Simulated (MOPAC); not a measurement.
# SnSiH4OF2 (SMILES [F][SnH]([F])[O][SiH3]): MNDO

Aim: the vertical ionisation energy of SnSiH4OF2 at MNDO, from 2 runs. 

Program for the calculation: MOPAC 23.2.5.

8 further runs of the same task are left out: 8 set aside as unsound or not needed.

**1. The molecule**

SnSiH4OF2 has 9 atoms, charge 0, and is taken as a singlet. SMILES: `[F][SnH]([F])[O][SiH3]`. Geometry: optimised at MNDO. This is one conformer, not always the lowest.

Bond lengths: F1–Sn2 1.894 Å, Sn2–F3 1.894 Å, Sn2–O4 1.893 Å, O4–Si5 1.631 Å, Sn2–H6 1.602 Å, Si5–H7 1.382 Å, Si5–H8 1.384 Å, Si5–H9 1.384 Å. Some angles: F1–Sn2–F3 101.2°, F1–Sn2–O4 103.3°, F3–Sn2–O4 103.3°, Sn2–O4–Si5 158.9°, F1–Sn2–H6 115.0°, F3–Sn2–H6 115.0°, O4–Sn2–H6 117.0°, O4–Si5–H7 109.9°, O4–Si5–H8 108.1°, O4–Si5–H9 108.1°.

**2. Vibrational wavenumbers at MNDO**

The input, job.mop:

```
force thermo(200,600,200) singlet mndo aux(precision=6) threads=1
frequencies of F2H4OSiSn
[F][SnH]([F])[O][SiH3]
F      1.873874 +1    -1.780131 +1    -0.555868 +1
Sn     1.474229 +1    -0.453724 +1     0.735952 +1
F      2.425662 +1     1.031949 +1     0.046398 +1
O     -0.332734 +1    -0.020984 +1     0.371868 +1
Si    -1.648336 +1     0.425283 +1    -0.483195 +1
H      1.837567 +1    -0.848569 +1     2.245586 +1
H     -1.305698 +1     0.618765 +1    -1.808243 +1
H     -2.592730 +1    -0.581227 +1    -0.375102 +1
H     -2.137543 +1     1.600451 +1     0.061130 +1
```

On the command line:

```
$ mopac job.mop
```

job.out, cut to the lines that bear on the results:

```text
MOPAC v23.2.5
MNDO CALCULATION RESULTS
[...]
           Empirical Formula: H4 O F2 Sn Si  =     9 atoms
      MOLECULAR POINT GROUP   :   Cs
[...]
 DIPOLE           X         Y         Z       TOTAL
 POINT-CHG.     2.801    -3.410    -2.023     4.854
 HYBRID        -0.555     0.675     0.550     1.032
 SUM            2.246    -2.734    -1.473     3.833
          GRADIENT NORM =   0.01661
[...]
          ZERO POINT ENERGY      26.985 KCAL/MOL
[...]
 FREQUENCY            52.64         O 4 -- Si5         +28.8% (578.5%)      0.0%
[...]
 FREQUENCY            99.91         O 4 -- Si5         +23.1% (325.2%)      0.1%
[...]
 FREQUENCY          2037.82         Sn2 -- H 6         +99.9% (100.0%)    100.0%
[...]
 FREQUENCY          2332.10         Si5 -- H 9         +50.0% ( 71.7%)     99.2%
[...]
 FREQUENCY          2332.23         Si5 -- H 7         +65.4% ( 82.0%)     99.7%
[...]
 FREQUENCY          2367.39         Si5 -- H 7         +34.1% ( 57.2%)     98.3%
[...]
   TEMP. (K)   PARTITION FUNCTION   H.O.F.    ENTHALPY  HEAT CAPACITY ENTROPY
                                   KCAL/MOL   CAL/MOLE    CAL/K/MOL  CAL/K/MOL
 298.00  VIB.     0.9766D+02                  3006.1700    18.9461    19.1922
         ROT.     0.3746D+06                   888.2803     2.9808    28.4839
         INT.     0.3659D+08                  3894.4503    21.9269    47.6762
         TRA.     0.2834D+28                  1480.4672     4.9680    41.8527
         TOT.                     -128.030    5374.9175    26.8949    89.5288
 200.00  VIB.     0.1782D+02                  1404.7659    13.5790    12.7472
         ROT.     0.2060D+06                   596.1613     2.9808    27.2952
[...]
           FORCE CONSTANT IN CARTESIAN COORDINATES (Millidynes/A)
    ATOM   CHEMICAL       X               Y               Z
   NUMBER   SYMBOL  FORCE CONSTANT  FORCE CONSTANT  FORCE CONSTANT
      1       F        4.819802        0.215117        0.207483
      2      Sn        6.333589        6.320477        6.647747
      3       F        0.382424        4.652470        0.207508
      4       O        0.782253        0.875722       10.039340
      5      Si        5.228917        5.238842        7.469286
      6       H        0.615647        0.807493        1.458672
      7       H        1.331465        1.812425        0.748805
      8       H        0.664214        2.609071        0.695945
      9       H        2.831497        0.445371        0.692362
[...]
 * JOB ENDED NORMALLY *
[...]
```

Wall time 0.2 s (1 thread of Arm Neoverse N1, shared host).

**3. The doublet cation: the energy at MNDO**

The input, run.mop:

```
MNDO DOUBLET CHARGE=1 DISP 1SCF AUX(PRECISION=9) THREADS=1


F      1.873874 +1    -1.780131 +1    -0.555868 +1
Sn     1.474229 +1    -0.453724 +1     0.735952 +1
F      2.425662 +1     1.031949 +1     0.046398 +1
O     -0.332734 +1    -0.020984 +1     0.371868 +1
Si    -1.648336 +1     0.425283 +1    -0.483195 +1
H      1.837567 +1    -0.848569 +1     2.245586 +1
H     -1.305698 +1     0.618765 +1    -1.808243 +1
H     -2.592730 +1    -0.581227 +1    -0.375102 +1
H     -2.137543 +1     1.600451 +1     0.061130 +1
```

On the command line:

```
$ mopac run.mop
```

run.out, cut to the lines that bear on the results:

```text
MOPAC v23.2.5
MNDO CALCULATION RESULTS
[...]
           Empirical Formula: H4 O F2 Sn Si  =     9 atoms
      MOLECULAR POINT GROUP   :   Cs
[...]
     SCF FIELD WAS ACHIEVED
[...]
                              SUM =        117.33186 KCAL/MOL = FINAL HEAT OF FORMATION
          TOTAL ENERGY            =      -1510.02627 EV
          ELECTRONIC ENERGY       =      -3613.98705 EV
          CORE-CORE REPULSION     =       2103.96077 EV
          COSMO AREA              =        149.02 SQUARE ANGSTROMS
          COSMO VOLUME            =        144.68 CUBIC ANGSTROMS
          IONIZATION POTENTIAL    =         16.906160 EV
          ALPHA SOMO LUMO (EV)    =        -17.347 -7.252
          BETA  SOMO LUMO (EV)    =        -16.906 -9.962
          NO. OF ALPHA ELECTRONS  =         16
          NO. OF BETA  ELECTRONS  =         15
          MOLECULAR WEIGHT        =        204.8033         POINT GROUP:  Cs
[...]
              NET ATOMIC CHARGES AND DIPOLE CONTRIBUTIONS
  ATOM NO.   TYPE          CHARGE      No. of ELECS.   s-Pop       p-Pop
    1          F          -0.389779        7.3898     1.88876     5.50101
    2         Sn           1.134962        2.8650     1.30333     1.56170
    3          F          -0.389677        7.3897     1.88879     5.50089
    4          O          -0.536303        6.5363     1.78887     4.74743
    5         Si           1.558802        2.4412     1.03667     1.40453
    6          H           0.197558        0.8024     0.80244
    7          H          -0.298084        1.2981     1.29808
    8          H          -0.139834        1.1398     1.13983
    9          H          -0.137646        1.1376     1.13765
 DIPOLE           X         Y         Z       TOTAL
 POINT-CHG.    -9.438     1.113     3.676    10.189
 HYBRID        -0.104     0.272    -1.190     1.225
 SUM           -9.542     1.385     2.486     9.957
[...]
                    (S**2)  =    0.778591
[...]
 * JOB ENDED NORMALLY *
[...]
```

It took 0.04 s on 1 thread of Arm Neoverse N1, shared host.

**4. What came out**

Level: MNDO.

| quantity | value |
| --- | --- |
| run 2, MNDO: heat of formation | -128.0 kcal/mol |
| run 2, MNDO: lowest harmonic wavenumber | 53 cm⁻¹ |
| run 2, MNDO: highest harmonic wavenumber | 2367 cm⁻¹ |
| run 2, MNDO: zero-point energy | 112.9 kJ/mol |
| doublet cation: total energy | -55.49244 Eh |
| doublet cation: HOMO energy (over α and β) | -16.91 eV |
| doublet cation: LUMO energy (over α and β) | -9.96 eV |
| doublet cation: heat of formation | 117.3 kcal/mol |
| doublet cation: ⟨S²⟩ | 0.779 |
| vertical ionisation energy (to the doublet cation) | 10.640 eV |

**Reading.** Removing an electron at fixed nuclei costs 10.64 eV (245 kcal/mol). All 21 modes (run 2, MNDO) are real, so the shape is a minimum at this level.
